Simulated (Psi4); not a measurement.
# GeH3O2F (SMILES [OH][GeH]([OH])[F]): MP2/def2-SVP

What is the energy change on altering one bond length of GeH3O2F at MP2/def2-SVP? 

Program for the calculation: Psi4 1.11.

2 further runs of the same task are left out: 2 set aside as unsound or not needed. Runs told in other sessions of the task aren't counted.

### Step 1. The system as given

The species is GeH3O2F (7 atoms), meant as a singlet with charge 0. As SMILES, `[OH][GeH]([OH])[F]`. The coordinates come from a PBE0-D4/def2-TZVP relaxation. This is one conformer, not always the lowest.

Bond lengths: O1–Ge2 1.758 Å, Ge2–O3 1.748 Å, Ge2–F4 1.736 Å, O1–H5 0.961 Å, Ge2–H6 1.522 Å, O3–H7 0.961 Å. Angles: O1–Ge2–O3 108.4°, O1–Ge2–F4 104.7°, O3–Ge2–F4 110.1°, O1–Ge2–H6 116.0°, O3–Ge2–H6 108.9°, F4–Ge2–H6 108.5°, Ge2–O1–H5 112.4°, Ge2–O3–H7 112.8°.

### Step 2. The energy at MP2/def2-SVP

Contents of job.json:

```json
{
  "schema_name": "qcschema_input",
  "schema_version": 1,
  "molecule": {
    "schema_name": "qcschema_molecule",
    "schema_version": 2,
    "symbols": ["O", "Ge", "O", "F", "H", "H", "H"],
    "geometry": [-0.66688435, 2.1548547, -1.62384166, -0.20314556, -0.05064466, 0.81711758, 2.8689822, -1.23966034, 0.58127976, -2.38162183, -2.42735321, 0.213917, -2.28505683, 1.96871668, -2.42621937, -0.62625524, 0.91802895, 3.49126902, 3.40982182, -1.45263247, -1.13969383],
    "molecular_charge": 0,
    "molecular_multiplicity": 1,
    "fix_symmetry": "c1",
    "fix_com": true,
    "fix_orientation": true
  },
  "driver": "energy",
  "model": {
    "method": "mp2",
    "basis": "def2-SVP"
  },
  "keywords": {
    "puream": true,
    "e_convergence": 1e-09,
    "d_convergence": 1e-08,
    "scf_type": "pk",
    "num_frozen_docc": 12,
    "mp2_type": "conv"
  }
}
```

On the command line:

```sh
$ psi4 --qcschema job.json -n 1 --memory 2200MB
```

stdout, cut to the lines that bear on the results:

```text
[...]
  Running in c1 symmetry.
[...]
  Nuclear repulsion =  327.327915151877448
[...]
  Multiplicity = 1
[...]
  Nalpha       = 30
  Nbeta        = 30
[...]
    Number of basis functions: 89
[...]
   @RHF iter   1: -2324.99475601185895   -3.79824e+00   2.29873e-02 ADIIS/DIIS
[...]
   @RHF iter  12: -2325.90257604416638   -1.18234e-11   6.68128e-09 DIIS
[...]
    Orbital Energies [Eh]
    ---------------------
    Doubly Occupied:
       1A   -405.267802     2A    -52.189813     3A    -46.292181
       4A    -46.291499     5A    -46.291150     6A    -26.263766
       7A    -20.572159     8A    -20.569331     9A     -7.254701
      10A     -5.235155    11A     -5.234042    12A     -5.232348
      13A     -1.723634    14A     -1.716766    15A     -1.709892
      16A     -1.706243    17A     -1.705278    18A     -1.518878
      19A     -1.331425    20A     -1.308728    21A     -0.783243
      22A     -0.696151    23A     -0.683656    24A     -0.648771
      25A     -0.639955    26A     -0.575132    27A     -0.565532
      28A     -0.534460    29A     -0.525217    30A     -0.502049
[...]
  @RHF Final Energy: -2325.90257604416638
   => Energetics <=
    Nuclear Repulsion Energy =            327.3279151518774484
    One-Electron Energy =               -3895.3230703300282585
    Two-Electron Energy =                1242.0925791339843727
    Total Energy =                      -2325.9025760441663806
[...]
 Multipole Moments:
 ------------------------------------------------------------------------------------
     Multipole            Electronic (a.u.)      Nuclear  (a.u.)        Total (a.u.)
 ------------------------------------------------------------------------------------
 L = 1.  Multiply by 2.5417464519 to convert [e a0] to [Debye]
 Dipole X            :          9.6017443           -9.8199618           -0.2182176
 Dipole Y            :         15.0925549          -14.7111400            0.3814149
 Dipole Z            :        -19.9086171           19.6578762           -0.2507409
 Magnitude           :                                                    0.5059321
[...]
	SCS-MP2 Total Energy (a.u.)        : -2326.65825368935748
	SOS-MP2 Total Energy (a.u.)        : -2326.58385350195749
	SCSN-MP2 Total Energy (a.u.)       : -2326.29540903363886
[...]
	SOS-PI-MP2 Total Energy (a.u.)     : -2326.69739974492268
[...]
	MP2 Total Energy (a.u.)            : -2326.69350782119272
[...]
```

The result, in JSON:

```text
{
 "driver": "energy",
 "model": {
  "method": "mp2",
  "basis": "def2-SVP"
 },
 "success": true,
 "return_result": -2326.6935078211927,
 "properties": {
  "calcinfo_nbasis": 89,
  "calcinfo_nmo": 89,
  "calcinfo_nalpha": 30,
  "calcinfo_nbeta": 30,
  "calcinfo_natom": 7,
  "nuclear_repulsion_energy": 327.32791515187745,
  "return_energy": -2326.6935078211927,
  "scf_one_electron_energy": -3895.3230703300283,
  "scf_two_electron_energy": 1242.0925791339844,
  "scf_dipole_moment": [-0.2182175874006287, 0.3814149188952438, -0.2507408791415777],
  "scf_total_energy": -2325.9025760441664,
  "scf_iterations": 12,
  "mp2_same_spin_correlation_energy": -0.2232005622001929,
  "mp2_opposite_spin_correlation_energy": -0.56773121482602,
  "mp2_singles_energy": 0.0,
  "mp2_doubles_energy": -0.7909317770262129,
  "mp2_correlation_energy": -0.7909317770263442,
  "mp2_total_energy": -2326.6935078211927
 }
}
```

It took 3.3 s on 1 thread of AMD EPYC 9R45 (Zen 5), shared host; peak memory 0.46 GiB.

### Step 3. The distorted shape

Contents of job.in:

```
memory 2200 MB

molecule mol {
  O      0.569370     2.146492    -0.603932
  Ge     0.814770     0.979392     0.687768
  O      2.440470     0.350192     0.562968
  F     -1.260300    -1.284500     0.113200
  H     -0.286930     2.047992    -1.028532
  H      0.590870     1.491992     2.102868
  H      2.726670     0.237492    -0.347732
  symmetry c1
}

set {
  basis def2-SVP
  reference rhf
  puream true
  e_convergence 1e-09
  d_convergence 1e-08
  scf_type pk
  num_frozen_docc 12
  mp2_type conv
}

e, wfn = energy('mp2', return_wfn=True)
```

On the command line:

```sh
$ psi4 job.in job.out -n 1
```

job.out, cut to the lines that bear on the results:

```text
[...]
  Running in c1 symmetry.
[...]
  Nuclear repulsion =  278.769474699816669
[...]
  Multiplicity = 1
[...]
  Nalpha       = 30
  Nbeta        = 30
[...]
    Number of basis functions: 89
[...]
   @RHF iter   1: -2324.72964705938784   -4.15981e+00   2.31212e-02 ADIIS/DIIS
[...]
   @RHF iter  15: -2325.69340416729892   -1.81899e-11   5.48777e-09 DIIS
[...]
    Orbital Energies [Eh]
    ---------------------
    Doubly Occupied:
       1A   -405.361272     2A    -52.283315     3A    -46.386854
       4A    -46.384021     5A    -46.383614     6A    -26.065328
       7A    -20.643255     8A    -20.637648     9A     -7.343799
      10A     -5.325318    11A     -5.320680    12A     -5.319106
      13A     -1.802738    14A     -1.800935    15A     -1.796317
      16A     -1.793293    17A     -1.791390    18A     -1.395593
      19A     -1.370637    20A     -1.275383    21A     -0.831704
      22A     -0.755590    23A     -0.675696    24A     -0.637709
      25A     -0.596969    26A     -0.587880    27A     -0.569819
      28A     -0.421192    29A     -0.420859    30A     -0.371662
[...]
  @RHF Final Energy: -2325.69340416729892
   => Energetics <=
    Nuclear Repulsion Energy =            278.7694746998166693
    One-Electron Energy =               -3796.2266059729522567
    Two-Electron Energy =                1191.7637271058365513
    Total Energy =                      -2325.6934041672989224
[...]
 Multipole Moments:
 ------------------------------------------------------------------------------------
     Multipole            Electronic (a.u.)      Nuclear  (a.u.)        Total (a.u.)
 ------------------------------------------------------------------------------------
 L = 1.  Multiply by 2.5417464519 to convert [e a0] to [Debye]
 Dipole X            :          0.1292586            1.5321723            1.6614310
 Dipole Y            :          1.5093263            0.9587532            2.4680795
 Dipole Z            :          2.9568245           -2.7638268            0.1929977
 Magnitude           :                                                    2.9814455
[...]
	SCS-MP2 Total Energy (a.u.)        : -2326.47142715756945
	SOS-MP2 Total Energy (a.u.)        : -2326.39604413407142
	SCSN-MP2 Total Energy (a.u.)       : -2326.09142653136905
[...]
	SOS-PI-MP2 Total Energy (a.u.)     : -2326.51315079520009
[...]
	MP2 Total Energy (a.u.)            : -2326.50508654343730
[...]
```

Run time: 2.9 s. Hardware: 1 thread of AMD EPYC 9R45 (Zen 5), shared host; peak memory 0.46 GiB.

### Step 4. Results

Level: MP2/def2-SVP, 12 core orbitals frozen.

| quantity | value |
| --- | --- |
| first shape: total energy | -2326.69351 Eh |
| first shape: HOMO energy (Hartree–Fock orbitals) | -13.66 eV |
| first shape: LUMO energy (Hartree–Fock orbitals) | 4.01 eV |
| first shape: HOMO–LUMO gap (Hartree–Fock orbitals) | 17.67 eV |
| first shape: correlation energy (12 core orbitals frozen) | -790.9 mEh |
| distorted shape: total energy | -2326.50509 Eh |
| distorted shape: HOMO energy (Hartree–Fock orbitals) | -10.11 eV |
| distorted shape: LUMO energy (Hartree–Fock orbitals) | -1.10 eV |
| distorted shape: HOMO–LUMO gap (Hartree–Fock orbitals) | 9.02 eV |
| distorted shape: correlation energy (12 core orbitals frozen) | -811.7 mEh |
| energy change with the Ge2–F4 bond stretched from 1.736 to 3.124 Å | 5.127 eV |

What this shows: One bond (distorted shape) is far stretched, which a spin-restricted single reference describes badly; perturbation theory on it can break down and give far too much correlation. With the Ge2–F4 bond stretched from 1.736 to 3.124 Å the energy rises by 5.13 eV (118 kcal/mol). The first shape isn't relaxed at this level, so the change isn't measured from a minimum. A restricted reference can't describe the breaking bond well at this length.
